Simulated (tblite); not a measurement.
# Si2Sn with GFN2-xTB from a Python script

These are simulated results from tblite 0.8.0, not measurements. The cell was built from a prototype and was relaxed with r2SCAN in plane waves (unnamed code). Not every such cell is a known phase. All runs are without spin polarisation.

It is trigonal, P-3m1 (No. 164); a = 4.120 Å, c = 10.085 Å in the conventional setting, 24.71 Å³ an atom. Around Si lie 4 Si at 2.35–2.48 Å; around Si lie 1 Si at 2.35 Å and 3 Sn at 2.55 Å; around Sn lie 3 Si at 2.55 Å and 1 Sn at 2.82 Å.

tblite solves periodic systems at the zone centre alone, so the script builds a cluster of 3×3×1 conventional cells (54 atoms), which folds in a coarse mesh of k points.

The script, run.py:

```python
import json
from ase import Atoms
from ase.build import make_supercell
from ase.units import Bohr, GPa, Hartree
from tblite.interface import Calculator

atoms = Atoms(['Si', 'Si', 'Sn', 'Si', 'Sn', 'Si'],
              cell=[[4.12035759, 0.0, 0.0], [-2.06017879, 3.56833434, 0.0], [0.0, 0.0, 10.08452303]],
              scaled_positions=[[0.666666667, 0.333333333, 0.534945095], [0.333333333, 0.666666667, 0.232186522], [0.0, 0.0, 0.860059621], [0.333333333, 0.666666667, 0.465054905], [0.0, 0.0, 0.139940379], [0.666666667, 0.333333333, 0.767813478]],
              pbc=True)
cluster = make_supercell(atoms, [[3, 0, 0], [0, 3, 0], [0, 0, 1]])
calc = Calculator('GFN2-xTB', cluster.numbers, cluster.positions / Bohr, lattice=cluster.cell[:] / Bohr, periodic=cluster.pbc)
calc.set('temperature', 0.02 / Hartree)
calc.set('max-iter', 150)
res = calc.singlepoint()
levels = res.get('orbital-energies') * Hartree
nv = round(res.get('orbital-occupations').sum() / 2)
cells = len(cluster) // len(atoms)
out = {'energy_per_cell': res.get('energy') * Hartree / cells, 'homo': levels[nv - 1], 'lumo': levels[nv],
       'stress': (-res.get('virial') * Hartree / cluster.get_volume() / GPa).tolist(), 'charges': res.get('charges')[:len(atoms)].tolist(), 'electrons': 2 * nv / cells}
json.dump(out, open('results.json', 'w'))
for key, value in out.items():
    print(key, value)
```

Command: `python run.py`. It took 11 s on 1 thread of Arm Neoverse V2 (shared host), peak memory 0.12 GiB.

What it printed:

```
------------------------------------------------------------
  cycle        total energy    energy error   density error
------------------------------------------------------------
      1     -99.41624789496  -9.9819449E+01   3.4178824E-01
      2     -95.91051397535   3.5057339E+00   2.8559860E-01
      3     -93.88399671953   2.0265173E+00   5.6405581E-01
      4     -49.94491028579   4.3939086E+01   5.9190474E-01
      5     -98.68121357409  -4.8736303E+01   4.5342395E-01
      6     -98.72483345254  -4.3619878E-02   4.1988633E-01
      7     -97.96649770268   7.5833575E-01   4.7339192E-01
      8     -37.72470753056   6.0241790E+01   6.5615835E-01
      9     -65.56526823007  -2.7840561E+01   5.7187141E-01
     10     -85.46475379723  -1.9899486E+01   5.3416346E-01
     11     -68.35867597908   1.7106078E+01   5.9358666E-01
     12     -68.10606131767   2.5261466E-01   5.9515102E-01
     13     -81.71045964682  -1.3604398E+01   5.4157074E-01
     14     -72.66972221982   9.0407374E+00   5.7349163E-01
     15     -71.95168413361   7.1803809E-01   5.7454038E-01
     16     -72.85317457008  -9.0149044E-01   5.7365276E-01
     17     -72.58720193426   2.6597264E-01   5.7333550E-01
     18     -78.98836224209  -6.4011603E+00   5.5611257E-01
     19     -83.15847819507  -4.1701160E+00   5.4464492E-01
     20     -85.43907042166  -2.2805922E+00   5.1122002E-01
     21     -89.41825381566  -3.9791834E+00   4.2375543E-01
     22     -94.26102497721  -4.8427712E+00   2.9420903E-01
     23     -96.29869558269  -2.0376706E+00   2.4429010E-01
     24     -96.16698738241   1.3170820E-01   2.3365512E-01
     25     -96.06125861845   1.0572876E-01   2.2353528E-01
     26     -96.99176782572  -9.3050921E-01   2.0536746E-01
     27     -99.04296776145  -2.0511999E+00   1.9693379E-01
     28     -98.77554204851   2.6742571E-01   2.0170588E-01
     29     -98.84843665230  -7.2894604E-02   2.0764950E-01
     30     -99.27232774649  -4.2389109E-01   2.2106071E-01
     31     -99.42820954639  -1.5588180E-01   2.2482133E-01
     32     -99.45701932733  -2.8809781E-02   2.2686964E-01
     33     -99.50144349817  -4.4424171E-02   2.2783607E-01
     34     -99.43538597961   6.6057519E-02   2.2735244E-01
     35     -99.41890138987   1.6484590E-02   2.2632806E-01
     36     -99.45370771513  -3.4806325E-02   2.3186314E-01
     37     -99.75633649375  -3.0262878E-01   2.4503164E-01
     38     -99.64351445105   1.1282204E-01   2.3304578E-01
     39     -99.51525671054   1.2825774E-01   2.2082574E-01
     40     -99.69964308174  -1.8438637E-01   2.0652024E-01
     41     -100.0807723113  -3.8112923E-01   2.1939472E-01
     42     -100.0454201412   3.5352170E-02   2.1533900E-01
     43     -99.78152324491   2.6389690E-01   1.7566810E-01
     44     -99.83451393119  -5.2990686E-02   1.4665191E-01
     45     -99.83173620894   2.7777223E-03   1.5188443E-01
     46     -100.0969821563  -2.6524595E-01   1.8245017E-01
     47     -100.3154323196  -2.1845016E-01   2.1854221E-01
     48     -100.3308882270  -1.5455907E-02   2.2559193E-01
     49     -100.2672264167   6.3661810E-02   2.0641504E-01
     50     -100.3328590100  -6.5632593E-02   2.0698958E-01
[... 5 lines left out ...]
     56     -100.3572664755  -8.2048838E-04   1.9397266E-01
     57     -100.3475566256   9.7098499E-03   1.8898969E-01
     58     -100.3460549850   1.5016406E-03   1.8939621E-01
     59     -100.3489712041  -2.9162191E-03   1.8375021E-01
     60     -100.3432533882   5.7178159E-03   1.5870817E-01
     61     -100.3324813487   1.0772039E-02   1.4497968E-01
     62     -100.3201024455   1.2378903E-02   1.4948410E-01
     63     -100.3201792108  -7.6765286E-05   1.4960004E-01
     64     -100.2419165661   7.8262645E-02   1.2611412E-01
     65     -100.2335603086   8.3562575E-03   1.1885201E-01
     66     -100.2509019082  -1.7341600E-02   9.6645776E-02
     67     -100.2940958521  -4.3193944E-02   5.9719964E-02
     68     -100.2754057182   1.8690134E-02   4.3708831E-02
     69     -100.2709081381   4.4975801E-03   4.6815752E-02
     70     -100.2963000325  -2.5391894E-02   5.2664259E-02
     71     -100.3360335179  -3.9733485E-02   5.3940665E-02
     72     -100.3588891577  -2.2855640E-02   5.1593406E-02
     73     -100.3664413764  -7.5522187E-03   4.7386510E-02
     74     -100.3675586547  -1.1172783E-03   4.7449080E-02
     75     -100.3568340189   1.0724636E-02   4.3778706E-02
     76     -100.3582547092  -1.4206903E-03   4.6021568E-02
     77     -100.3589092653  -6.5455609E-04   5.4021269E-02
     78     -100.3647536595  -5.8443942E-03   5.2453223E-02
     79     -100.3706447455  -5.8910860E-03   4.3187161E-02
     80     -100.3748907269  -4.2459814E-03   4.3685674E-02
     81     -100.3723552713   2.5354556E-03   4.3679512E-02
     82     -100.3729005997  -5.4532843E-04   4.7345365E-02
     83     -100.3618579966   1.1042603E-02   3.9695942E-02
     84     -100.3813124544  -1.9454458E-02   3.4196667E-02
     85     -100.4093757537  -2.8063299E-02   3.2732330E-02
     86     -100.4271073464  -1.7731593E-02   3.6009737E-02
     87     -100.4330618822  -5.9545358E-03   2.6887377E-02
     88     -100.4354864689  -2.4245867E-03   2.2652614E-02
     89     -100.4361167916  -6.3032272E-04   2.2702319E-02
     90     -100.4353566060   7.6018566E-04   2.3700191E-02
     91     -100.4354678562  -1.1125028E-04   2.3773519E-02
     92     -100.4338585497   1.6093065E-03   2.2883811E-02
     93     -100.4272817476   6.5768022E-03   2.0897296E-02
     94     -100.4256399513   1.6417962E-03   2.1553232E-02
     95     -100.4287330256  -3.0930742E-03   1.9150975E-02
     96     -100.4315853799  -2.8523544E-03   1.9910806E-02
     97     -100.4356176051  -4.0322252E-03   1.7652442E-02
     98     -100.4379376577  -2.3200526E-03   1.6729280E-02
     99     -100.4427153798  -4.7777221E-03   1.4914377E-02
    100     -100.4441270411  -1.4116613E-03   1.4347092E-02
    101     -100.4446606226  -5.3358147E-04   1.4110039E-02
    102     -100.4438844431   7.7617950E-04   1.4280539E-02
    103     -100.4450538637  -1.1694206E-03   1.3463707E-02
    104     -100.4463472276  -1.2933639E-03   1.2969480E-02
    105     -100.4482717890  -1.9245614E-03   1.2728186E-02
    106     -100.4497136568  -1.4418678E-03   1.2728918E-02
    107     -100.4521458703  -2.4322135E-03   1.3898332E-02
    108     -100.4534073630  -1.2614927E-03   1.5432016E-02
    109     -100.4535456700  -1.3830708E-04   1.5286143E-02
    110     -100.4536637558  -1.1808577E-04   1.4488402E-02
    111     -100.4536635917   1.6413082E-07   1.4522943E-02
    112     -100.4537008637  -3.7271984E-05   1.5187428E-02
    113     -100.4536343356   6.6528095E-05   1.5698938E-02
    114     -100.4535026997   1.3163588E-04   1.5515326E-02
    115     -100.4534833918   1.9307878E-05   1.4392606E-02
    116     -100.4535159379  -3.2546064E-05   1.4064089E-02
    117     -100.4537052930  -1.8935510E-04   1.3679033E-02
    118     -100.4539266443  -2.2135133E-04   1.1844537E-02
    119     -100.4539518790  -2.5234730E-05   1.0555497E-02
    120     -100.4537668160   1.8506306E-04   9.0623622E-03
    121     -100.4530532486   7.1356737E-04   7.0052069E-03
    122     -100.4526673029   3.8594574E-04   6.8152054E-03
    123     -100.4529170451  -2.4974226E-04   6.7996824E-03
    124     -100.4534468976  -5.2985245E-04   7.1723992E-03
    125     -100.4529697916   4.7710602E-04   6.5046407E-03
    126     -100.4518868143   1.0829773E-03   6.3338007E-03
    127     -100.4502976082   1.5892061E-03   7.4877853E-03
    128     -100.4483068395   1.9907687E-03   9.2848258E-03
    129     -100.4479480169   3.5882262E-04   1.0130973E-02
    130     -100.4486201701  -6.7215320E-04   9.3850191E-03
    131     -100.4503060651  -1.6858951E-03   8.1273874E-03
    132     -100.4514687122  -1.1626471E-03   7.5052595E-03
    133     -100.4523652605  -8.9654831E-04   6.3696199E-03
    134     -100.4531317853  -7.6652481E-04   5.0457260E-03
    135     -100.4535657786  -4.3399327E-04   3.7979973E-03
    136     -100.4537691103  -2.0333171E-04   3.2832445E-03
    137     -100.4539653001  -1.9618972E-04   2.6978247E-03
    138     -100.4540302901  -6.4990085E-05   2.5190846E-03
    139     -100.4540795927  -4.9302568E-05   2.4319736E-03
    140     -100.4541453660  -6.5773330E-05   2.0531693E-03
    141     -100.4541833694  -3.8003404E-05   1.8264556E-03
    142     -100.4541913132  -7.9437353E-06   1.7739903E-03
    143     -100.4541899012   1.4119725E-06   1.7548731E-03
    144     -100.4541846150   5.2861587E-06   1.6609700E-03
    145     -100.4542030051  -1.8390028E-05   1.5733901E-03
    146     -100.4542839871  -8.0982059E-05   1.1544891E-03
    147     -100.4543584362  -7.4449042E-05   8.2039912E-04
    148     -100.4543924582  -3.4021987E-05   7.0970502E-04
    149     -100.4543986418  -6.1836603E-06   5.5313135E-04
    150     -100.4544003479  -1.7060277E-06   4.2762370E-04
------------------------------------------------------------

 total:                                  10.009 sec
tblite.exceptions.TBLiteRuntimeError: SCF not converged in 150 cycles
```

The self-consistent cycle didn't converge within its limit, so this run gives no property of the crystal.

xTB was fitted mostly to molecules, and a small cluster samples few k points, so gaps, pressures and kinks along a curve can be far from a solid's.

Spin-orbit coupling is left out.
